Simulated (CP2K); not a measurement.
# TiO2 (titanium dioxide): PM6

Aim: the vertical singlet–triplet gap of TiO2 (titanium dioxide) at PM6, from 2 runs. 

The results are computed with CP2K 2026.2.

4 further runs of the same task are left out: 1 that didn't finish, 3 set aside as unsound or not needed.

## 1. The system as given

TiO2 has 3 atoms, charge 0, and is taken as a singlet. As SMILES, `[O]=[Ti]=[O]`. Geometry: relaxed at PBE0-D4/def2-TZVP.

Bond lengths: O1–Ti2 1.628 Å, Ti2–O3 1.628 Å. Angles: O1–Ti2–O3 111.8°.

## 2. The energy at PM6

Input file molecule.inp:

```
&GLOBAL
 PROJECT molecule
 RUN_TYPE ENERGY
 PRINT_LEVEL MEDIUM
&END GLOBAL
&FORCE_EVAL
 METHOD Quickstep
 &DFT
  CHARGE 0
  MULTIPLICITY 1
  ! Quickstep
  &QS
   METHOD PM6
   EPS_DEFAULT 1.0E-10
   &SE
    &COULOMB
     CUTOFF [angstrom] 50
     RC_RANGE [angstrom] 0
    &END COULOMB
    &EXCHANGE
     CUTOFF [angstrom] 50
     RC_RANGE [angstrom] 0
    &END EXCHANGE
   &END SE
  &END QS
  &POISSON
   PERIODIC NONE
   POISSON_SOLVER ANALYTIC
  &END POISSON
  ! self-consistent field
  &SCF
   SCF_GUESS ATOMIC
   EPS_SCF 1.0E-06
   MAX_SCF 80
   &DIAGONALIZATION
    ALGORITHM STANDARD
   &END DIAGONALIZATION
   &MIXING
    METHOD DIRECT_P_MIXING
    ALPHA 0.4
   &END MIXING
  &END SCF
  &PRINT
   &MOMENTS
    PERIODIC F
    REFERENCE COM
    MAX_MOMENT 1
   &END MOMENTS
   &MO ON
    ENERGIES T
    OCCUPATION_NUMBERS T
    NDIGITS 6
    &EACH
     QS_SCF 0
    &END EACH
    ADD_LAST NUMERIC
   &END MO
   &HIRSHFELD OFF
   &END HIRSHFELD
  &END PRINT
 &END DFT
 ! structure
 &SUBSYS
  &CELL
   ABC [angstrom] 14 13.4 13.2
   PERIODIC NONE
  &END CELL
  &COORD
   O      0.921000     0.928800     0.444600
   Ti     0.135000    -0.492000     0.331600
   O     -1.056100    -0.436800    -0.776200
  &END COORD
  &TOPOLOGY
   &CENTER_COORDINATES
   &END CENTER_COORDINATES
  &END TOPOLOGY
 &END SUBSYS
&END FORCE_EVAL
```

The run is started by

```bash
$ OMP_NUM_THREADS=1 cp2k.psmp molecule.inp > molecule.out
```

The log of the run:

```text
CP2K| version string:                                       CP2K version 2026.2
[...]
 GLOBAL| Method name                                                        CP2K
[...]
 GLOBAL| Run type                                                         ENERGY
[...]
                             - Atoms:                                          3
[...]
                             - Spherical basis functions:                     17
[...]
 Number of electrons:                                                         16
[...]
     1 P_Mix/Diag. 0.40E+00    0.0     1.93552420       -21.2199448437 -2.12E+01
[...]
    17 DIIS/Diag.  0.48E-06    0.0     0.00000088       -23.9289774257 -9.03E-11
  *** SCF run converged in    17 steps ***
  Core-core repulsion energy [eV]:                            473.93544595851898
  Core Hamiltonian energy [eV]:                             -1099.45067245332325
  Two-electron integral energy [eV]:                          -51.25072706378446
  Electronic energy [eV]:                                   -1125.07603598521541
  Total energy [eV]:                                         -651.14059002669649
  Atomic reference energy [eV]:                               647.74998193006593
  Heat of formation [kcal/mol]:                               -78.18928638649447
[...]
 SE_DIPOLE| Moment [Debye]         -1.31544533       4.79293314      -3.23034672
 SE_DIPOLE| Derivative [a.u.]       0.00000000       0.00000000       0.00000000
 ENERGY| Total FORCE_EVAL ( QS ) energy [hartree]            -23.928977425740552
[...]
```

Wall time 0.44 s (1 thread of Arm Neoverse N1, shared host); peak memory 0.13 GiB.

## 3. The triplet

Input file job.inp:

```
&FORCE_EVAL
    METHOD QUICKSTEP
    &DFT
        MULTIPLICITY 3
        UNRESTRICTED_KOHN_SHAM T
        # Quickstep
        &QS
            METHOD PM6
            EPS_DEFAULT 1.0E-10
            &SE
                &COULOMB
                    CUTOFF [angstrom] 50
                    RC_RANGE [angstrom] 0
                &END COULOMB
                &EXCHANGE
                    CUTOFF [angstrom] 50
                    RC_RANGE [angstrom] 0
                &END EXCHANGE
            &END SE
        &END QS
        # isolated system
        &POISSON
            PERIODIC NONE
            POISSON_SOLVER ANALYTIC
        &END POISSON
        &SCF
            SCF_GUESS ATOMIC
            EPS_SCF 1.0E-06
            MAX_SCF 50
            &OT
                MINIMIZER DIIS
                PRECONDITIONER FULL_SINGLE_INVERSE
            &END OT
            &OUTER_SCF
                EPS_SCF 1.0E-06
                MAX_SCF 10
            &END OUTER_SCF
        &END SCF
        &PRINT
            &MOMENTS
                PERIODIC F
                REFERENCE COM
                MAX_MOMENT 1
            &END MOMENTS
            &MO_CUBES
                NLUMO 5
                NHOMO -1
                WRITE_CUBE F
            &END MO_CUBES
            &HIRSHFELD OFF
            &END HIRSHFELD
        &END PRINT
    &END DFT
    &SUBSYS
        &CELL
            ABC 14 13.4 13.2
            PERIODIC NONE
        &END CELL
        &COORD
            O      0.921000     0.928800     0.444600
            Ti     0.135000    -0.492000     0.331600
            O     -1.056100    -0.436800    -0.776200
        &END COORD
        &TOPOLOGY
            &CENTER_COORDINATES
            &END CENTER_COORDINATES
        &END TOPOLOGY
    &END SUBSYS
&END FORCE_EVAL

&GLOBAL
    PROJECT job
    RUN_TYPE ENERGY
    PRINT_LEVEL MEDIUM
&END GLOBAL
```

The run is started by

```bash
$ OMP_NUM_THREADS=1 cp2k.psmp -i job.inp > job.out 2>&1
```

The log of the run:

```text
CP2K| version string:                                       CP2K version 2026.2
[...]
 GLOBAL| Method name                                                        CP2K
[...]
 GLOBAL| Run type                                                         ENERGY
[...]
                             - Atoms:                                          3
[...]
                             - Spherical basis functions:                     17
[...]
 Number of electrons:                                                          9
[...]
     1 OT DIIS     0.80E-01    0.0     0.19654596       -21.6000137170 -2.16E+01
[...]
    20 OT DIIS     0.80E-01    0.0     0.00000097       -23.8441832247 -1.80E-10
  *** SCF run converged in    20 steps ***
  Core-core repulsion energy [eV]:                            473.93544595851898
  Core Hamiltonian energy [eV]:                             -1072.12877723048359
  Two-electron integral energy [eV]:                         -101.27978240259407
  Electronic energy [eV]:                                   -1122.76866843178072
  Total energy [eV]:                                         -648.83322247326169
  Atomic reference energy [eV]:                               647.74998193006593
  Heat of formation [kcal/mol]:                               -24.98012233898814
[...]
 SE_DIPOLE| Moment [Debye]          1.60275776       3.35498794       0.03641759
 SE_DIPOLE| Derivative [a.u.]       0.00000000       0.00000000       0.00000000
 *** WARNING in qs_scf_post_se.F:140 :: Printing of MO cube files not ***
 *** implemented for Semi-Empirical method.                           ***
 ENERGY| Total FORCE_EVAL ( QS ) energy [hartree]            -23.844183224695946
[...]
```

It took 2.7 s on 1 thread of Arm Neoverse N1, shared host; peak memory 0.14 GiB.

## 4. What came out

Level: PM6.

```
                                        quantity           value
                           singlet: total energy    -23.92898 Eh
                          singlet: dipole moment          5.93 D
                            singlet: HOMO energy       -11.45 eV
                      singlet: heat of formation  -78.2 kcal/mol
                           triplet: total energy    -23.84418 Eh
                          triplet: dipole moment          3.72 D
                      triplet: heat of formation  -25.0 kcal/mol
vertical energy of the triplet above the singlet        2.307 eV
```

What this shows: At this shape the triplet lies 2.31 eV (223 kJ/mol) above the singlet.
